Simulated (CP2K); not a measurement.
# BSiNH4S (SMILES SB1N[SiH2]1) at PM6, part 2 of 2

CP2K 2026.2. The steps go on from the part before.

## Step 3: The distorted shape, same level

molecule.pdb reads:

```
HETATM    1 S    MOL A   1       0.106   2.369  -0.629  1.00  0.00           S
HETATM    2 B    MOL A   1       0.034   0.653  -0.101  1.00  0.00           B
HETATM    3 N    MOL A   1       0.753  -0.139   0.777  1.00  0.00           N
HETATM    4 Si   MOL A   1      -0.453  -1.216  -0.090  1.00  0.00          SI
HETATM    5 H    MOL A   1      -0.839   2.345  -1.521  1.00  0.00           H
HETATM    6 H    MOL A   1       1.442  -0.064   1.481  1.00  0.00           H
HETATM    7 H    MOL A   1      -1.354  -1.776   0.849  1.00  0.00           H
HETATM    8 H    MOL A   1       0.304  -2.267  -0.770  1.00  0.00           H
END
```

job.inp reads:

```
&GLOBAL
    PROJECT_NAME job
    RUN_TYPE ENERGY_FORCE
    PRINT_LEVEL MEDIUM
&END GLOBAL
&FORCE_EVAL
    METHOD QS
    &DFT
        CHARGE 0
        MULTIPLICITY 1
        &QS
            METHOD PM6
            EPS_DEFAULT 1.0E-10
            &SE
                &COULOMB
                    CUTOFF [angstrom] 50
                    RC_RANGE [angstrom] 0
                &END COULOMB
                &EXCHANGE
                    CUTOFF [angstrom] 50
                    RC_RANGE [angstrom] 0
                &END EXCHANGE
            &END SE
        &END QS
        &POISSON
            PERIODIC NONE
            POISSON_SOLVER ANALYTIC
        &END POISSON
        &SCF
            SCF_GUESS ATOMIC
            EPS_SCF 1.0E-07
            MAX_SCF 150
            ADDED_MOS 4
            &DIAGONALIZATION
                ALGORITHM STANDARD
            &END DIAGONALIZATION
            &MIXING
                METHOD DIRECT_P_MIXING
                ALPHA 0.4
            &END MIXING
        &END SCF
        &PRINT
            &MOMENTS
                PERIODIC F
                REFERENCE COM
                MAX_MOMENT 1
            &END MOMENTS
            &MO ON
                ENERGIES T
                OCCUPATION_NUMBERS T
                NDIGITS 6
                &EACH
                    QS_SCF 0
                &END EACH
                ADD_LAST NUMERIC
            &END MO
            &HIRSHFELD OFF
            &END HIRSHFELD
        &END PRINT
    &END DFT
    &SUBSYS
        &CELL
            ABC [angstrom] 18.8 20.6 19
            PERIODIC NONE
        &END CELL
        &TOPOLOGY
            COORD_FILE_NAME molecule.pdb
            COORD_FILE_FORMAT PDB
            CONN_FILE_FORMAT OFF
            &CENTER_COORDINATES
            &END CENTER_COORDINATES
        &END TOPOLOGY
    &END SUBSYS
    &PRINT
        &FORCES ON
        &END FORCES
    &END PRINT
&END FORCE_EVAL
```

Started as:

```console
$ OMP_NUM_THREADS=1 cp2k.psmp -i job.inp > job.out 2>&1
```

The log of the run:

```text
CP2K| version string:                                       CP2K version 2026.2
 CP2K| Input file name                                                   job.inp

 GLOBAL| Basis set file name                                           BASIS_SET
 GLOBAL| Potential file name                                           POTENTIAL
 GLOBAL| Coordinate file name                                       molecule.pdb
 GLOBAL| Method name                                                        CP2K
 GLOBAL| Project name                                                        job
 GLOBAL| Run type                                                   ENERGY_FORCE
 GLOBAL| FFT library                                                       FFTW3
 GLOBAL| Diagonalization library                                       ScaLAPACK
 GLOBAL| Global print level                                               MEDIUM
 GLOBAL| Total number of message passing processes                             1
 GLOBAL| Number of threads for this process                                    1
 GLOBAL| CPU model name                          Intel(R) Xeon(R) Platinum 8488C

 CELL| Volume [angstrom^3]:                                          7358.320000
 CELL| Vector a [angstrom]:      18.800     0.000     0.000   |a| =    18.800000
 CELL| Vector b [angstrom]:       0.000    20.600     0.000   |b| =    20.600000
 CELL| Vector c [angstrom]:       0.000     0.000    19.000   |c| =    19.000000
 CELL| Angle (b,c), alpha [degree]:                                    90.000000
 CELL| Angle (a,c), beta  [degree]:                                    90.000000
 CELL| Angle (a,b), gamma [degree]:                                    90.000000
 CELL| Numerically orthorhombic:                                             YES
 CELL| Periodicity                                                          NONE

                                   2008 - 2015

 SEMIEMPIRICAL|                             Coulomb Integral cutoff/taper values
 SEMIEMPIRICAL| Cutoff [a.u.]                                             94.486
 SEMIEMPIRICAL| Taper  [a.u.]                                             94.486
 SEMIEMPIRICAL| Range  [a.u.]                                              0.000

 SEMIEMPIRICAL|                            Exchange Integral cutoff/taper values
 SEMIEMPIRICAL| Cutoff [a.u.]                                             94.486
 SEMIEMPIRICAL| Taper  [a.u.]                                             94.486
 SEMIEMPIRICAL| Range  [a.u.]                                              0.000

 ATOMIC KIND INFORMATION

  1. Atomic kind: S                                     Number of atoms:       1

     Orbital Basis Set                                             Sulfur_STO-6G

       Number of orbital shell sets:                                           3
       Number of orbital shells:                                               3
       Number of primitive Cartesian functions:                               18
       Number of Cartesian basis functions:                                   10
       Number of spherical basis functions:                                    9
       Norm type:                                                              2

     AE Potential information for                                         Sulfur
       Gaussian exponent of the core charge distribution:               1.922338
       Electronic configuration (s p d ...):                       2   4   0   0

  2. Atomic kind: B                                     Number of atoms:       1

     Orbital Basis Set                                              Boron_STO-6G

       Number of orbital shell sets:                                           2
       Number of orbital shells:                                               2
       Number of primitive Cartesian functions:                               12
       Number of Cartesian basis functions:                                    4
       Number of spherical basis functions:                                    4
       Norm type:                                                              2

     AE Potential information for                                          Boron
       Gaussian exponent of the core charge distribution:               2.974420
       Electronic configuration (s p d ...):                       2   1   0   0

  3. Atomic kind: N                                     Number of atoms:       1

     Orbital Basis Set                                           Nitrogen_STO-6G

       Number of orbital shell sets:                                           2
       Number of orbital shells:                                               2
       Number of primitive Cartesian functions:                               12
       Number of Cartesian basis functions:                                    4
       Number of spherical basis functions:                                    4
       Norm type:                                                              2

     AE Potential information for                                       Nitrogen
       Gaussian exponent of the core charge distribution:               3.555556
       Electronic configuration (s p d ...):                       2   3   0   0

  4. Atomic kind: SI                                    Number of atoms:       1

     Orbital Basis Set                                            Silicon_STO-6G

[... 92 lines left out ...]
  Step     Update method      Time    Convergence         Total energy    Change
[... 36 lines left out ...]
  *** SCF run converged in    34 steps ***

  Core-core repulsion energy [eV]:                           1011.95512106387218
  Core Hamiltonian energy [eV]:                              -820.27884510761442
  Two-electron integral energy [eV]:                        -1454.96552981981358
  Electronic energy [eV]:                                   -1547.76161001752121

  Total energy [eV]:                                         -535.80648895364902

  Atomic reference energy [eV]:                               537.04893606963390
  Heat of formation [kcal/mol]:                                28.65151341682708

 MO| EIGENVALUES AND OCCUPATION NUMBERS
 MO|
 MO|  Index      Eigenvalue [a.u.]        Eigenvalue [eV]             Occupation
 MO|      1              -1.108513             -30.164162               2.000000
 MO|      2              -1.073135             -29.201499               2.000000
 MO|      3              -0.730866             -19.887882               2.000000
[... 11 lines of this table left out ...]
 MO|     15               0.023187               0.630962               0.000000
 MO| Sum:                                                              22.000000
 MO| E(Fermi):           -0.308853 a.u.         -8.404318 eV
 MO| Band gap:            0.272750 a.u.          7.421911 eV

 POPULATION ANALYSIS

  # Atom   Element   Kind        Atomic population                    Net charge
       1      S         1                 6.290573                     -0.290573
       2      B         2                 2.986979                      0.013021
       3      N         3                 5.460861                     -0.460861
[... 4 lines of this table left out ...]
       8      H         5                 1.009420                     -0.009420
 # Total charge                          22.000000                      0.000000

 SE_DIPOLE| Dipole type                                             non-periodic
 SE_DIPOLE| Moment [a.u.]           0.36861060       1.04449377      -0.00375797
 SE_DIPOLE| Moment [Debye]          0.93691460       2.65483810      -0.00955180
 SE_DIPOLE| Derivative [a.u.]       0.00000000       0.00000000       0.00000000

 ENERGY| Total FORCE_EVAL ( QS ) energy [hartree]            -19.690527015389254

 FORCES| Atomic forces [hartree/bohr]
 FORCES|   Atom     x               y               z               |f|
 FORCES|      1  2.05031817E-02 -6.55901708E-03  2.38380532E-02   3.21193702E-02
 FORCES|      2 -1.43008518E-03  3.32230284E-02 -1.66145772E-02   3.71733632E-02
 FORCES|      3 -1.57574339E-02 -2.48923950E-02 -2.07007874E-03   2.95332571E-02
[... 5 lines of this table left out ...]
 FORCES| Sum     1.38777878E-17 -2.74086309E-16 -2.35922393E-16
 FORCES| Total atomic force                                       3.61905061E-16

 MEMORY| Estimated peak process memory [MiB]                                 188

 -------------------------------------------------------------------------------
 ----                             MULTIGRID INFO                            ----
 -------------------------------------------------------------------------------
 total grid count     :          4422              cutoff [a.u.]            1.00

 -------------------------------------------------------------------------------
 -                                                                             -
 -                                T I M I N G                                  -
 -                                                                             -
 -------------------------------------------------------------------------------
 SUBROUTINE                       CALLS  ASD         SELF TIME        TOTAL TIME
                                MAXIMUM       AVERAGE  MAXIMUM  AVERAGE  MAXIMUM
 CP2K                                 1  1.0    0.004    0.004    0.066    0.066
 qs_forces                            1  2.0    0.000    0.000    0.055    0.055
 qs_energies                          1  3.0    0.000    0.000    0.053    0.053
 scf_env_do_scf                       1  4.0    0.000    0.000    0.051    0.051
 scf_env_do_scf_inner_loop           34  5.0    0.001    0.001    0.051    0.051
 qs_scf_new_mos                      34  6.0    0.000    0.000    0.037    0.037
 calculate_dm_sparse                 34  7.0    0.000    0.000    0.020    0.020
 cp_dbcsr_plus_fm_fm_t               34  8.0    0.000    0.000    0.019    0.019
 dbcsr_multiply_generic              34  9.0    0.001    0.001    0.014    0.014
 rebuild_ks_matrix                   35  6.9    0.000    0.000    0.012    0.012
 build_se_fock_matrix                35  7.9    0.000    0.000    0.012    0.012
 qs_ks_update_qs_env                 34  6.0    0.000    0.000    0.011    0.011
 build_fock_matrix_coulomb           35  8.9    0.003    0.003    0.008    0.008
 make_m2s                            68 10.0    0.001    0.001    0.008    0.008
 eigensolver_simple                  34  7.0    0.001    0.001    0.007    0.007
 -------------------------------------------------------------------------------

 -------------------------------------------------------------------------------
```

Wall time 0.97 s (1 thread of Intel Xeon Platinum 8488C (Sapphire Rapids), shared host); peak memory 0.18 GiB.

## Step 4: What came out

The summary covers parts 1 to 2.

Level: PM6.

| quantity | value |
| --- | --- |
| first shape: total energy | -19.69532 Eh |
| first shape: dipole moment | 2.61 D |
| first shape: HOMO energy | -8.45 eV |
| first shape: LUMO energy | -0.87 eV |
| first shape: HOMO–LUMO gap | 7.58 eV |
| first shape: heat of formation at this unrelaxed shape | 25.6 kcal/mol |
| first shape: largest force on an atom | 2.407 eV/Å |
| distorted shape: total energy | -19.69053 Eh |
| distorted shape: dipole moment | 2.82 D |
| distorted shape: HOMO energy | -8.40 eV |
| distorted shape: LUMO energy | -0.98 eV |
| distorted shape: HOMO–LUMO gap | 7.42 eV |
| distorted shape: heat of formation at this unrelaxed shape | 28.7 kcal/mol |
| distorted shape: largest force on an atom | 1.969 eV/Å |
| energy change with the atoms displaced | 0.130 eV |

**Reading.** With the atoms displaced the energy rises by 0.13 eV (12.6 kJ/mol). The first shape isn't relaxed at this level, so the change isn't measured from a minimum. The largest force (first shape) is 2.41 eV/Å: the shape isn't a stationary point for this species at this level.
